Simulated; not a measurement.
**Sb on several prototypes: ranking of structure types by relaxed energy**

Wanted for Sb on several prototypes: a ranking of structure types by relaxed energy.

Computed with the Python package of the program. Level of theory: DFT PBEsol, plane waves, PAW.

## (1) The structure

Sb Im-3m: Symmetry: Im-3m, No. 229, cubic system. The conventional cell has a = 3.920 Å, b = 3.920 Å, c = 3.920 Å, α = 90.00°, β = 90.00°, γ = 90.00°. Sb (site symmetry m-3m) has 8 Sb at 3.39 Å as nearest neighbours.

Sb P6_3/mmc: Symmetry: P6_3/mmc, No. 194, hexagonal system. Conventional cell: a = 3.500 Å, b = 3.500 Å, c = 5.716 Å, α = 90.00°, β = 90.00°, γ = 120.00°. Sb (site symmetry -6m2) has 12 Sb at 3.50 Å as nearest neighbours.

Sb Pm-3m: The structure is cubic, space group Pm-3m (No. 221). Conventional cell: a = 3.210 Å, b = 3.210 Å, c = 3.210 Å, α = 90.00°, β = 90.00°, γ = 90.00°. Around Sb (site symmetry m-3m) lie 6 Sb at 3.21 Å.

Sb Fm-3m: The structure is cubic, space group Fm-3m (No. 225). The conventional cell has a = 4.940 Å, b = 4.940 Å, c = 4.940 Å, α = 90.00°, β = 90.00°, γ = 90.00°. Sb (site symmetry m-3m) is surrounded by 12 Sb at 3.49 Å.

Sb Fd-3m: Symmetry: Fd-3m, No. 227, cubic system. Conventional cell: a = 6.800 Å, b = 6.800 Å, c = 6.800 Å, α = 90.00°, β = 90.00°, γ = 90.00°. Sb (site symmetry -43m) is surrounded by 4 Sb at 2.94 Å.

No structure file is read: the coordinates are typed or built in the script.

## (2) Script

File sb_prototypes.py:

```python
"""Relaxed energies of Sb in several structure types."""

from dataclasses import dataclass

import dft as az
import numpy as np
import pandas as pd


@dataclass
class Settings:
    xc: str = "pbesol"
    ecut: int = 420
    kspacing: float = 0.33
    occupations: str = "cold"
    sigma: float = 0.1


opts = Settings()


def bcc(first, a):
    return (
        az.Lattice.bcc(a)
        .space_group(229)
        .atom(first, (0, 0, 0))
        .primitive()
    )


def hcp(a_site, a):
    return (
        az.Lattice.from_parameters(a, a, 1.633 * a, alpha=90, beta=90, gamma=120)
        .space_group(194)
        .atom(a_site, (1 / 3, 2 / 3, 0.25))
    )


def sc(first, a):
    return (
        az.Lattice.cubic(a)
        .space_group(221)
        .atom(first, (0, 0, 0))
    )


def fcc(A, a):
    return (
        az.Lattice.fcc(a)
        .space_group(225)
        .atom(A, (0, 0, 0))
        .primitive()
    )


def diamond(a_site, a):
    return (
        az.Lattice.fcc(a)
        .space_group(227, origin_choice=1)
        .atom(a_site, (0, 0, 0))
        .primitive()
    )


def ground_state(name, crystal):
    calc = (
        crystal.calculation()
        .functional(opts.xc)
        .basis(opts.ecut)
        .kpoints(spacing=opts.kspacing)
        .occupations(opts.occupations, width=opts.sigma)
        .stress()
        .band_table()
    )
    calc = calc.relax(force_tolerance=0.01, cell=True)
    return calc.run()


def volume_per_atom(outcome):
    return abs(np.linalg.det(outcome.lattice.cell_ang)) / len(outcome.lattice.sites)


def pressure_gpa(outcome):
    return float(np.trace(outcome.report["stress_gpa"]) / 3)


def main() -> None:
    # a is a first guess in angstrom
    phases = {}
    phases["bcc"] = bcc("Sb", 3.92)
    phases["hcp"] = hcp("Sb", 3.5)
    phases["sc"] = sc("Sb", 3.21)
    phases["fcc"] = fcc("Sb", 4.94)
    phases["diamond"] = diamond("Sb", 6.8)

    done = {}
    for name, crystal in phases.items():
        try:
            done[name] = ground_state(name, crystal)
        except az.NonConvergedError as error:
            print(name, "did not converge:", str(error)[:120])

    energy = {name: o.report["energy_sigma0_ev"] / len(o.lattice.sites) for name, o in done.items()}
    lowest = min(energy.values())
    rows = [(name, len(o.lattice.sites), 1000 * (energy[name] - lowest), volume_per_atom(o), pressure_gpa(o)) for name, o in done.items()]
    rows.sort(key=lambda row: row[2])
    print(pd.DataFrame(rows, columns=["phase", "atoms", "dE (meV/atom)", "V (A^3/atom)", "P (GPa)"]).round(4).to_string(index=False))
    print("order:", " < ".join(row[0] for row in rows))


if __name__ == "__main__":
    main()
```

## (3) The run

Run with:

```bash
$ python sb_prototypes.py
```

Log:

```text
  phase  atoms  dE (meV/atom)  V (A^3/atom)  P (GPa)
     sc      1         0.0000       28.6589  -0.0139
    hcp      2       220.6946       26.1192  -0.0187
    bcc      1       254.0800       25.7365  -0.0375
    fcc      1       276.6039       25.8146  -0.0041
diamond      2       377.1909       40.3721  -0.0193
order: sc < hcp < bcc < fcc < diamond
```

Run time: 18 s. Hardware: 1 thread of Arm Neoverse V2, shared host; peak memory 0.46 GiB.

Lines on the test bed's own set-up are left out of the output.

## (4) The engine's runs

The 5 runs, in the order started:

```csv
run,system,space group at the end,energy from run 3 (meV/atom),final volume (Å³/atom),pressure (GPa),SCF cycles in all,CPU time (s)
1,Sb (1 atom),Im-3m,254.08,25.74,-0.04,20,2.3
2,Sb (2 atoms),P6_3/mmc,220.69,26.12,-0.02,23,5.9
3,Sb (1 atom),Pm-3m,0.00,28.66,-0.01,22,2.5
4,Sb (1 atom),Fm-3m,276.60,25.81,0.00,21,2.2
5,Sb (2 atoms),Fd-3m,377.19,40.37,-0.02,18,3.9
```

Energies are extrapolated to zero smearing width, as in the script. 

## (5) Path of the relaxation of run 2

Step by step:

| step | energy from step 1 (eV/cell) | largest force component (eV/Å) | pressure (GPa) | volume (Å³) |
| --- | --- | --- | --- | --- |
| 1 | 0.0000 | 0.0000 | -7.24 | 60.63 |
| 2 | -0.2199 | 0.0000 | -1.25 | 53.23 |
| 3 | -0.2241 | 0.0000 | 0.45 | 51.89 |
| 4 | -0.2245 | 0.0000 | -0.02 | 52.24 |
| 5 | -0.2225 | 0.0000 | -0.02 | 52.24 |

Step 1 is the start. Step 5 repeats the geometry before it on a plane-wave basis chosen anew for that cell, so its energy need not be comparable with the rows above.

|  | before | after | change |
| --- | --- | --- | --- |
| a (Å) | 3.500 | 3.347 | -4.4 % |
| b (Å) | 3.500 | 3.347 | -4.4 % |
| c (Å) | 5.716 | 5.383 | -5.8 % |
| volume (Å³/atom) | 30.32 | 26.12 | -13.8 % |
| shortest distance (Å) | 3.500 | 3.314 | -5.3 % |
| space group (0.01 Å) | P6_3/mmc | P6_3/mmc | same |

The run keeps the 24 symmetry operations of the start, so it could not have lowered the symmetry.

## (6) How the relaxation of run 5 went

The steps of the relaxation:

```
step  E - E(step 1) (eV/cell)  largest force component (eV/Å)  pressure (GPa)  volume (Å³)
   1                   0.0000                          0.0000            1.02        78.61
   2                  -0.0049                          0.0000           -0.40        81.63
   3                  -0.0062                          0.0000           -0.02        80.74
   4                  -0.0065                          0.0000           -0.02        80.74
```

Step 1 is the start. Step 4 repeats the geometry before it on a plane-wave basis chosen anew for that cell, so its energy need not be comparable with the rows above.

Lengths and angles in the start's conventional setting:

|  | before | after | change |
| --- | --- | --- | --- |
| a (Å) | 6.800 | 6.861 | +0.9 % |
| b (Å) | 6.800 | 6.861 | +0.9 % |
| c (Å) | 6.800 | 6.861 | +0.9 % |
| volume (Å³/atom) | 39.30 | 40.37 | +2.7 % |
| shortest distance (Å) | 2.944 | 2.971 | +0.9 % |
| space group (0.01 Å) | Fd-3m | Fd-3m | same |

Forces and stress were held to the start's 48 operations: a distortion of lower symmetry was not tested.

## (7) Results

| quantity | value |
| --- | --- |
| runs compared | 5 |
| lowest | run 3 (Pm-3m) |
| next above it by | 220.7 meV/atom |

**Reading.** By space group at the end of each run: Pm-3m (+0 meV an atom, 28.7 Å³), P6_3/mmc (+221 meV an atom, 26.1 Å³), Im-3m (+254 meV an atom, 25.7 Å³), Fm-3m (+277 meV an atom, 25.8 Å³) and Fd-3m (+377 meV an atom, 40.4 Å³). In run 2, over 3 moves the cell shrank by 13.8 % in volume, and the space group stayed P6_3/mmc. In run 5, the volume grew by 2.7 % over 2 moves, and the space group stayed Fd-3m. Notes:
- For the metals among these cells the mesh is coarse, so their volumes and pressures are rough.
- Pressure is positive in compression.
- The cells are built on prototypes, so they need not be phases found in nature. Rows bear the name of their start, and a relaxation keeps or raises the symmetry. Differences under about 40 meV an atom lie within the error of mesh and functional.
